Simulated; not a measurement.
# LuBr3: from a guess to a relaxed structure, part 2 of 2

The task: take a trial cell of LuBr3 to zero force and stress.

DFT PBE, scalar-relativistic, plane waves, PAW. Earlier steps stand in the parts before.

### 4 Relaxation on the finer mesh

The end of the coarse run is made exact in the group found at a tolerance of 0.06 Å and reduced to its primitive cell.

input.yaml reads:

```yaml
crystal:
  lattice:
    - [4.6928613149, 0.0, 0.0]
    - [0.0, 4.6928613149, 0.0]
    - [0.0, 0.0, 4.6928613149]
  atoms:
    - { symbol: Lu, position: [0.0, 0.0, 0.0] }
    - { symbol: Br, position: [0.5, 0.5, 0.0] }
    - { symbol: Br, position: [0.0, 0.5, 0.5] }
    - { symbol: Br, position: [0.5, 0.0, 0.5] }
basis:
  ecutwfc: 420
kpoints:
  mp_grid: { grid: [10, 10, 10] }
hamiltonian:
  xc: pbe
scf:
  occupations: { method: gaussian, width: 0.1 }
output:
  forces: true
  stress: true
  eigenvalues: true
  write_density: true
  write_potential: true
  elf: true
  volumetric_format: npy
relax:
  adjacent_minimum: "off"
  f_tol: 0.01
  max_steps: 80
  cell: { stress_tol: 0.05 }
```

Started as:

```console
dft run input.yaml --threads 1 --pin off --max-ram 2560MiB --backend cpu --events-out ev --progress --plain --runs-dir out
```

Standard output:

```text
Warning: RAYON_NUM_THREADS=1 ignored (pool sized by the plan → 1); use --threads N
Engine: dft, aarch64-unknown-linux-gnu
Pseudopotentials: kind: paw
Pseudopotential: Lu, paw, valence charge 25, recommended cutoff 420 eV (normal), Lu.paw
Pseudopotential: Br, paw, valence charge 7, recommended cutoff 420 eV (normal), Br.paw
Functional definition: PBE
  parameter kappa = 0.804
  parameter beta = 0.06672455060314922
  exchange = pbe_x(kappa = kappa, mu = beta*pi^2/3)
  correlation = pbe_c(beta = beta)
Crystal: 4 atoms, lattice volume = 103.351 Å³
Basis set: ecut = 420 eV, 2007 PW (Γ), exchange–correlation on 64×64×64 points (8 copies of the dense FFT grid, shifted against one another)
Bands: 28, of which v1, the nominal top of the filled ones, is band 23 counted from 1 (22 counted from 0)
Symmetry: 48 space group operations
Space group: Pm-3m (ITA 221), of the structure as read, at distance tolerance 4.7e-5 Å
k-points: 56 of 1000
Non-local potential: Lu, projectors of the file, l = 0: 3, l = 1: 2, l = 2: 2, l = 3: 3
Non-local potential: Br, projectors of the file, l = 0: 2, l = 1: 2, l = 2: 2
PAW form: soft (Blöchl's): semilocal exchange-correlation on the pseudo side does not see the compensation charge
PAW one-centre angular grid: Lu, 590 points (default); XC on 64 Gauss nodes
PAW one-centre angular grid: Br, 110 points (default); XC on 64 Gauss nodes
Initial density: superposition of atomic densities (neutral atoms: chi_scale 0, normalization atom), corrected by the library's trained network
Initial wavefunctions: pseudopotential atomic-orbital guess
Functional: x = pbe(κ = 0.804, μ = 0.2195149727645171), c = pbe(β = 0.06672455060314922)
SCF iter   1: F=—  HF=-23085.265824 eV  |F-HF|=—  |Δ(HF+E_count)|=         —  Δρ=2.59e-3  dr2=1.56e-2  ethr=1.77e-3  ⟨swp⟩=6.8  Hψ=7160  notcnv=0
preconditioner: auto → Kerker (q_TF=auto, 2.384 Å⁻¹)  [metal: Δε(μ)=0.083 eV  Ē_g=8.467 eV  σ=0.100 eV  W_gap=0.44  n_scr=26 (ndim 8)  ℏωp=22.5 eV  f_vac=0.001  D(μ)=0.27/eV (n_scr^D=0)]
SCF iter   2: F=—  HF=-23085.262515 eV  |F-HF|=—  |Δ(HF+E_count)|=   3.31e-3  Δρ=1.38e-3  dr2=5.05e-3  ethr=3.39e-5  ⟨swp⟩=2.2  Hψ=3330  notcnv=0  defer=6
preconditioner: auto → Resta (q_TF=auto, 2.384 Å⁻¹)  ε∞=8.1  [insulator: Δε(μ)=0.183 eV  Ē_g=8.437 eV  σ=0.100 eV  W_gap=0.50  n_scr=26 (ndim 8)  ℏωp=22.5 eV  f_vac=0.001  D(μ)=0.32/eV (n_scr^D=0)  ε∞_Penn≈8.1]
SCF iter   3: F=—  HF=-23085.262644 eV  |F-HF|=—  |Δ(HF+E_count)|=   1.29e-4  Δρ=9.69e-4  dr2=6.48e-4  ethr=1.10e-5  ⟨swp⟩=2.1  Hψ=2751  notcnv=0  defer=10
SCF iter   4: F=—  HF=-23085.261523 eV  |F-HF|=—  |Δ(HF+E_count)|=   1.12e-3  Δρ=3.09e-4  dr2=1.43e-4  ethr=1.41e-6  ⟨swp⟩=2.4  Hψ=2701  notcnv=0  defer=6
SCF iter   5: F=—  HF=-23085.261503 eV  |F-HF|=—  |Δ(HF+E_count)|=   2.00e-5  Δρ=7.68e-5  dr2=8.91e-6  ethr=3.12e-7  ⟨swp⟩=2.0  Hψ=3033  notcnv=0  defer=7
SCF iter   6: F=—  HF=-23085.261485 eV  |F-HF|=—  |Δ(HF+E_count)|=   1.78e-5  Δρ=3.04e-5  dr2=7.49e-7  ethr=1.94e-8  ⟨swp⟩=2.2  Hψ=2755  notcnv=0  defer=7
SCF iter   7: F=-23085.261483 eV  HF=-23085.261483 eV  |F-HF|=1.92e-8  |Δ(HF+E_count)|=   2.17e-6  Δρ=4.33e-6  dr2=2.73e-8  ethr=2.17e-10  ⟨swp⟩=14.2  Hψ=17162  notcnv=0
SCF 1 converged in 7 iterations: F = -23085.261483 eV  dr2 = 2.73e-8
relax step   1: F+E_penalty+E_count = -23085.26148294 eV  Δ(F+E_penalty+E_count) = +0.000e0 eV  max|allowed force component| = 1.178e-29 eV/Å  Δτ_max = 0.0000 Å  P = -0.235 GPa  Ω = 103.351 Å³  (7 SCF iters, dr2 threshold 1.00e-7 eV, accepted)
Crystal: 4 atoms, lattice volume = 102.739 Å³
Initial density: handed on by an earlier stage of this run
Initial wavefunctions: those handed on with the density
iter 1 solved again at ethr=1.13e-6 eV; its pass at ethr=3.10e-3 eV (dr2=5.19e-4 eV) is discarded
SCF iter   1: F=—  HF=-23085.262123 eV  |F-HF|=—  |Δ(HF+E_count)|=         —  Δρ=4.00e-4  dr2=5.54e-4  ethr=1.13e-6  ⟨swp⟩=2.0  Hψ=8275  notcnv=0
preconditioner: auto → Resta (q_TF=auto, 2.386 Å⁻¹)  ε∞=8.2  [insulator: Δε(μ)=0.158 eV  Ē_g=8.441 eV  σ=0.100 eV  W_gap=0.62  n_scr=26 (ndim 8)  ℏωp=22.6 eV  f_vac=0.001  D(μ)=0.40/eV (n_scr^D=0)  ε∞_Penn≈8.2]
SCF iter   2: F=—  HF=-23085.261989 eV  |F-HF|=—  |Δ(HF+E_count)|=   1.34e-4  Δρ=1.94e-4  dr2=1.13e-4  ethr=1.13e-6  ⟨swp⟩=2.0  Hψ=2161  notcnv=0
SCF iter   3: F=—  HF=-23085.261949 eV  |F-HF|=—  |Δ(HF+E_count)|=   4.06e-5  Δρ=1.14e-4  dr2=2.36e-5  ethr=2.45e-7  ⟨swp⟩=2.3  Hψ=2630  notcnv=0
SCF iter   4: F=—  HF=-23085.261927 eV  |F-HF|=—  |Δ(HF+E_count)|=   2.16e-5  Δρ=6.46e-5  dr2=5.37e-6  ethr=5.13e-8  ⟨swp⟩=2.0  Hψ=2641  notcnv=0
SCF iter   5: F=—  HF=-23085.261927 eV  |F-HF|=—  |Δ(HF+E_count)|=   1.04e-7  Δρ=1.19e-5  dr2=1.50e-7  ethr=1.17e-8  ⟨swp⟩=2.0  Hψ=2859  notcnv=0
SCF iter   6: F=-23085.261927 eV  HF=-23085.261927 eV  |F-HF|=1.33e-8  |Δ(HF+E_count)|=   3.54e-8  Δρ=3.60e-6  dr2=2.11e-8  ethr=3.00e-10  ⟨swp⟩=12.9  Hψ=16564  notcnv=0
SCF 2 converged in 6 iterations: F = -23085.261927 eV  dr2 = 2.11e-8
relax step   2: F+E_penalty+E_count = -23085.26192725 eV  Δ(F+E_penalty+E_count) = -4.443e-4 eV  max|allowed force component| = 5.588e-31 eV/Å  Δτ_max = 0.0000 Å  P = +0.054 GPa  Ω = 102.739 Å³  energy of the carried Pulay correction = +9.565e-5 eV  (6 SCF iters, dr2 threshold 1.38e-7 eV, accepted)
Crystal: 4 atoms, lattice volume = 102.852 Å³
iter 1 solved again at ethr=3.80e-8 eV; its pass at ethr=3.10e-3 eV (dr2=1.75e-5 eV) is discarded
SCF iter   1: F=—  HF=-23085.261951 eV  |F-HF|=—  |Δ(HF+E_count)|=         —  Δρ=7.39e-5  dr2=1.88e-5  ethr=3.80e-8  ⟨swp⟩=2.0  Hψ=8298  notcnv=0
preconditioner: auto → Resta (q_TF=auto, 2.386 Å⁻¹)  ε∞=8.1  [insulator: Δε(μ)=0.176 eV  Ē_g=8.443 eV  σ=0.100 eV  W_gap=0.66  n_scr=26 (ndim 8)  ℏωp=22.6 eV  f_vac=0.001  D(μ)=0.37/eV (n_scr^D=0)  ε∞_Penn≈8.1]
SCF iter   2: F=—  HF=-23085.261929 eV  |F-HF|=—  |Δ(HF+E_count)|=   2.23e-5  Δρ=3.67e-5  dr2=3.80e-6  ethr=3.80e-8  ⟨swp⟩=2.0  Hψ=2164  notcnv=0
SCF iter   3: F=—  HF=-23085.261929 eV  |F-HF|=—  |Δ(HF+E_count)|=   1.84e-7  Δρ=2.06e-5  dr2=8.20e-7  ethr=8.25e-9  ⟨swp⟩=2.3  Hψ=2604  notcnv=0
SCF iter   4: F=—  HF=-23085.261928 eV  |F-HF|=—  |Δ(HF+E_count)|=   7.18e-7  Δρ=1.20e-5  dr2=1.72e-7  ethr=1.78e-9  ⟨swp⟩=2.0  Hψ=2662  notcnv=0
SCF iter   5: F=-23085.261928 eV  HF=-23085.261928 eV  |F-HF|=2.70e-9  |Δ(HF+E_count)|=  4.91e-10  Δρ=2.07e-6  dr2=4.61e-9  ethr=1.58e-11  ⟨swp⟩=8.8  Hψ=13952  notcnv=0
SCF 3 converged in 5 iterations: F = -23085.261928 eV  dr2 = 4.61e-9
relax step   3: F+E_penalty+E_count = -23085.26192838 eV  Δ(F+E_penalty+E_count) = -1.131e-6 eV  max|allowed force component| = 2.013e-30 eV/Å  Δτ_max = 0.0000 Å  P = -0.000 GPa  Ω = 102.852 Å³  energy of the carried Pulay correction = +7.784e-5 eV  (5 SCF iters, dr2 threshold 7.26e-9 eV, accepted)
Initial wavefunctions: pseudopotential atomic-orbital guess (no wavefunctions were taken with the density)
iter 1 solved again at ethr=1.34e-7 eV; its pass at ethr=3.10e-3 eV (dr2=6.17e-5 eV) is discarded
SCF iter   1: F=—  HF=-23085.261864 eV  |F-HF|=—  |Δ(HF+E_count)|=         —  Δρ=5.86e-6  dr2=9.76e-9  ethr=1.34e-7  ⟨swp⟩=4.7  Hψ=13222  notcnv=0
eigensolver tolerance schedule: the retry pair's looser diagonalisation over-reported the residual by 6322.61 of it (diagonalisation noise at 0.38 of the residual, at the tolerance the schedule requests for it); recorded, not acted on — ethr = c·dr2/N_el stays at c = 1.0e-1
preconditioner: auto → Resta (q_TF=auto, 2.386 Å⁻¹)  ε∞=8.1  [insulator: Δε(μ)=0.173 eV  Ē_g=8.442 eV  σ=0.100 eV  W_gap=0.65  n_scr=26 (ndim 8)  ℏωp=22.6 eV  f_vac=0.001  D(μ)=0.38/eV (n_scr^D=0)  ε∞_Penn≈8.1]
SCF iter   2: F=—  HF=-23085.261847 eV  |F-HF|=—  |Δ(HF+E_count)|=   1.78e-5  Δρ=3.62e-6  dr2=6.58e-9  ethr=2.12e-11  ⟨swp⟩=4.1  Hψ=4833  notcnv=0
SCF iter   3: F=—  HF=-23085.261847 eV  |F-HF|=—  |Δ(HF+E_count)|=   1.48e-9  Δρ=2.55e-6  dr2=2.42e-9  ethr=1.43e-11  ⟨swp⟩=2.0  Hψ=2309  notcnv=0
SCF iter   4: F=—  HF=-23085.261847 eV  |F-HF|=—  |Δ(HF+E_count)|=   2.35e-9  Δρ=6.34e-7  dr2=4.95e-10  ethr=5.25e-12  ⟨swp⟩=2.0  Hψ=2787  notcnv=0
SCF iter   5: F=—  HF=-23085.261847 eV  |F-HF|=—  |Δ(HF+E_count)|=  8.37e-11  Δρ=3.41e-7  dr2=1.48e-10  ethr=1.08e-12  ⟨swp⟩=2.0  Hψ=2045  notcnv=0
SCF iter   6: F=-23085.261847 eV  HF=-23085.261847 eV  |F-HF|=3.64e-12  |Δ(HF+E_count)|=  4.37e-11  Δρ=8.05e-8  dr2=9.07e-12  ethr=1.00e-12  ⟨swp⟩=6.1  Hψ=10369  notcnv=0
SCF 4 converged in 6 iterations: F = -23085.261847 eV  dr2 = 9.07e-12
relax step   4: F+E_penalty+E_count = -23085.26184658 eV  Δ(F+E_penalty+E_count) = +8.180e-5 eV  max|allowed force component| = 8.546e-31 eV/Å  Δτ_max = 0.0000 Å  P = -0.000 GPa  Ω = 102.852 Å³  stress off target by 4.93e-4 GPa  SCF on the basis re-selected at this cell (its energy is not comparable with the rows above)  (6 SCF iters)
basis re-selected at this cell: Δ(F+E_penalty+E_count) = +8.180e-5 eV, ΔP = -0.000 GPa vs the last step (what re-selecting the basis moved, of the pressure what is left beyond the Pulay correction that the steps carried, after the strain that the cell walked since its last selection, with what the two solves' SCF thresholds leave and, on support functions, any second-order correction that the steps lacked; it is no measure of the basis error at this ecutwfc). This SCF's stress stands 4.93e-4 GPa from its target on what of the cell is left free (relax.cell.stress_tol is 5.00e-2 GPa) and its largest allowed force component is 8.55e-31 eV/Å (relax.f_tol is 1.00e-2 eV/Å): within both
SCF converged after 6 iterations
Free energy (F): -23085.261847 eV
Harris-Foulkes:  -23085.261847 eV  (|F-HF|=3.64e-12)
Internal energy: -23085.259958 eV  (E = F + TS)
E sigma→0 (E₀):  -23085.260902 eV
Entropy (-TS):   -0.001889 eV (-0.472 meV/atom)
Fermi energy:    8.434619 eV
--- Per-component energies (eV) ---
  E_band       = -146.499178
  E_kinetic    = 811.683272
  E_local      = -8484.922886  (includes V_loc(G=0)·N_el)
  E_nonlocal   = 787.556207
  E_hartree    = 3490.878711
  E_xc         = -1009.587588
  E_vxc        = -566.351648  (∫ρ·V_xc dr)
  E_paw        = -14111.852055  (= ΣΔE_a)
  E_vpaw       = 323.778466  (= ΣTr[D̂ρ^β])
  E_aug_tail   = 0.000027  (compensation charges beyond the density's cutoff)
  E_ewald      = -4569.015645
  E_smearing   = -0.001889  (= −TS)
  E_closure    = 0.000000  (closes the sum)
  Σ components = -23085.261847   (vs F -23085.261847, Δ=0.00e0)
--- Forces (eV/Å), atoms counted from 1 ---
  atom   1  Lu    -0.00000000    -0.00000000     0.00000000
  atom   2  Br    -0.00000000    -0.00000000     0.00000000
  atom   3  Br    -0.00000000     0.00000000     0.00000000
  atom   4  Br    -0.00000000     0.00000000     0.00000000
  max |Σ_I F_I| component: 2.99e-30 eV/Å
--- Stress (GPa, compression-positive) ---
       -0.000493       0.000000       0.000000
        0.000000      -0.000493       0.000000
        0.000000       0.000000      -0.000493
  P = ⅓ Tr σ = -0.0005 GPa (-0.005 kbar)
--- Band table (eV; the first three rows and the last of 56) ---
  k-point 0: bands = ["-50.2460", "-20.7737", "-20.7737", "-20.7737", "-7.2833", "-5.5680", "-5.5680", "1.0815", "1.0815", "1.0815", "1.0862", "1.0862", "1.0862", "1.0962", "3.8417", "3.8417", "3.8417", "6.1984", "6.1984", "6.1984", "8.0289", "8.0289", "8.0289", "8.1782", "9.0113", "9.0113", "9.7279", "9.7279"]
  k-point 1: bands = ["-50.2460", "-20.7745", "-20.7737", "-20.7737", "-7.2486", "-5.6115", "-5.5637", "1.0820", "1.0820", "1.0828", "1.0863", "1.0866", "1.0866", "1.0961", "3.8391", "3.8699", "3.8699", "6.0197", "6.1102", "6.1102", "7.6094", "7.9677", "7.9677", "8.6366", "9.1149", "9.2703", "9.7417", "9.9024"]
  k-point 2: bands = ["-50.2460", "-20.7766", "-20.7735", "-20.7735", "-7.1479", "-5.7353", "-5.5524", "1.0828", "1.0828", "1.0864", "1.0865", "1.0881", "1.0881", "1.0959", "3.8437", "3.9500", "3.9500", "5.6452", "5.8937", "5.8937", "7.1284", "7.8195", "7.8195", "9.2518", "9.4093", "9.7786", "9.8642", "10.3536"]
  k-point 55: bands = ["-50.2459", "-20.7795", "-20.7795", "-20.7795", "-6.1125", "-6.1125", "-6.1125", "1.0869", "1.0883", "1.0883", "1.0883", "1.0895", "1.0895", "1.0895", "3.2802", "3.2950", "3.2950", "3.2950", "7.7034", "7.7034", "7.7034", "8.1932", "8.4027", "8.4027", "10.1558", "10.1558", "10.1558", "10.5890"]
--- Relaxed structure (3 steps of the walk, 3 accepted, 1 SCFs on fresh bases) ---
  F+E_penalty+E_count = -23085.26184658 eV   max|allowed force component| = 8.546e-31 eV/Å   (the final SCF, on the basis selected at the relaxed cell)
  cell:  # Å, volume = 102.8525 Å³
    - [4.685309327040814, 9.52934087066601e-35, 6.419766481290786e-35]
    - [9.52934087066601e-35, 4.685309327040814, 0.0]
    - [6.419766481290786e-35, 0.0, 4.685309327040814]
  atoms:
    - { symbol: Lu, position: [-1.3359233916805987e-36, 1.6949528031802112e-37, 5.7444705841269635e-37] }
    - { symbol: Br, position: [0.5, 0.5, -1.2023310524909536e-37] }
    - { symbol: Br, position: [-1.1221756489914716e-36, 0.5, 0.5] }
    - { symbol: Br, position: [0.5, 2.496506838154118e-37, 0.5] }
```

Wall time 37 s (1 thread of Arm Neoverse V2, shared host); peak memory 0.43 GiB.

Step by step:

| step | E - E(step 1) (eV/cell) | largest force component (eV/Å) | pressure (GPa) | volume (Å³) |
| --- | --- | --- | --- | --- |
| 1 | 0.0000 | 0.0000 | -0.23 | 103.35 |
| 2 | -0.0004 | 0.0000 | 0.05 | 102.74 |
| 3 | -0.0004 | 0.0000 | 0.00 | 102.85 |
| 4 | -0.0004 | 0.0000 | 0.00 | 102.85 |

Step 1 is the start. Step 4 repeats the geometry before it on a plane-wave basis chosen anew for that cell, so its energy need not be comparable with the rows above.

|  | before | after | change |
| --- | --- | --- | --- |
| a (Å) | 4.693 | 4.685 | -0.2 % |
| b (Å) | 4.693 | 4.685 | -0.2 % |
| c (Å) | 4.693 | 4.685 | -0.2 % |
| volume (Å³/atom) | 25.84 | 25.71 | -0.5 % |
| shortest distance (Å) | 3.318 | 3.313 | -0.2 % |
| space group (0.01 Å) | Pm-3m | Pm-3m | same |

Forces and stress were held to the start's 48 operations: a distortion of lower symmetry was not tested.

Density in a lattice plane of the grid's cell (edges 4.69 and 4.69 Å, at 0.000 of the third edge), which holds Lu and Br.

Ten even steps from '0' (0.03 e/Å³) to '9' (47.53 e/Å³):
```
752100000000000000000125
321000000000000000000012
000000000000000000000000
000000000000000000000000
000000000000000000000000
000000000000000000000000
000000000000000000000000
000000000000000000000000
000000000000000000000000
000000000000000000000000
000000000000000000000000
000000000000000000000000
000000000000000000000000
000000000000000000000000
000000000000000000000000
000000000000000000000000
000000000000000000000000
321000000000000000000012
752100000000000000000125
974100000000000000000147
```
Columns run along the first of these edges and rows up along the second, over one cell in 24 and 20 even steps from the bottom left corner. Atoms in the plane (fractional): Lu at (1.00, 0.00), Br at (0.50, 0.50).

ELF in the same plane.

Ten even steps from ' ' (0.01) to '@' (0.87):
```
@@@@@@@@##--..                      ..--##@@@@@@
@@@@@@%%++::        ..........        ::++%%@@@@
%%%%##++--..    ..::::::::::::::..    ..--++##%%
++==--::    ..::==++++++++++++++==::..    ::--==
....      ..--++####%%%%%%%%%%####++--..      ..
        ..--++##%%@@@@@@@@@@@@@@%%##++--..      
      ..::++##%%@@@@@@%%%%%%@@@@@@%%##++::..    
      ..--**%%@@@@@@##==--==##@@@@@@%%**--..    
      ..--**%%@@@@##::      ::##@@@@%%**--..    
      ..--**%%@@@@**          **@@@@%%**--..    
      ..--**%%@@@@##::      ::##@@@@%%**--..    
      ..--**%%@@@@@@##==--==##@@@@@@%%**--..    
      ..::++##%%@@@@@@%%%%%%@@@@@@%%##++::..    
        ..--++##%%@@@@@@@@@@@@@@%%##++--..      
....      ..--++####%%%%%%%%%%####++--..      ..
++==--::    ..::==++++++++++++++==::..    ::--==
%%%%##++--..    ..::::::::::::::..    ..--++##%%
@@@@@@%%++::        ..........        ::++%%@@@@
@@@@@@@@##--..                      ..--##@@@@@@
@@@@@@@@%%==..                      ..==%%@@@@@@
```
Columns run along the first of these edges and rows up along the second, over one cell in 24 and 20 even steps from the bottom left corner. Atoms in the plane (fractional): Lu at (1.00, 0.00), Br at (0.50, 0.50).

Both are smooth fields of the valence electrons: close to the nuclei they are not physical.

Maxima of ELF outside the ion cores: 0.92 beside Br, off the lines to its neighbours, 0.8 Å from Br.

### 5 Outcome

The summary covers parts 1 to 2. Changes of volume or cell count from the first structure of part 1.

| quantity | value |
| --- | --- |
| symmetry at the end (tolerance 0.05 Å) | space group Pm-3m (No. 221) |
| conventional cell | a = 4.685 Å, b = 4.685 Å, c = 4.685 Å, α = 90.00°, β = 90.00°, γ = 90.00° |
| volume | 25.71 Å³/atom |
| energy over the elements | -0.82 eV/atom |
| gap on the mesh | none (metal) |

What this shows: The symmetry goes from space group P4/mmm (No. 123) to space group Pm-3m (No. 221), and the volume per atom shrinks by 19.0 % from the first guess. It lies below the elements, which doesn't yet make it stable: competing phases were not computed in this session. No finished test with a distortion of lower symmetry is shown, so the end may be a saddle point. The runs treat Lu without spin-orbit coupling.
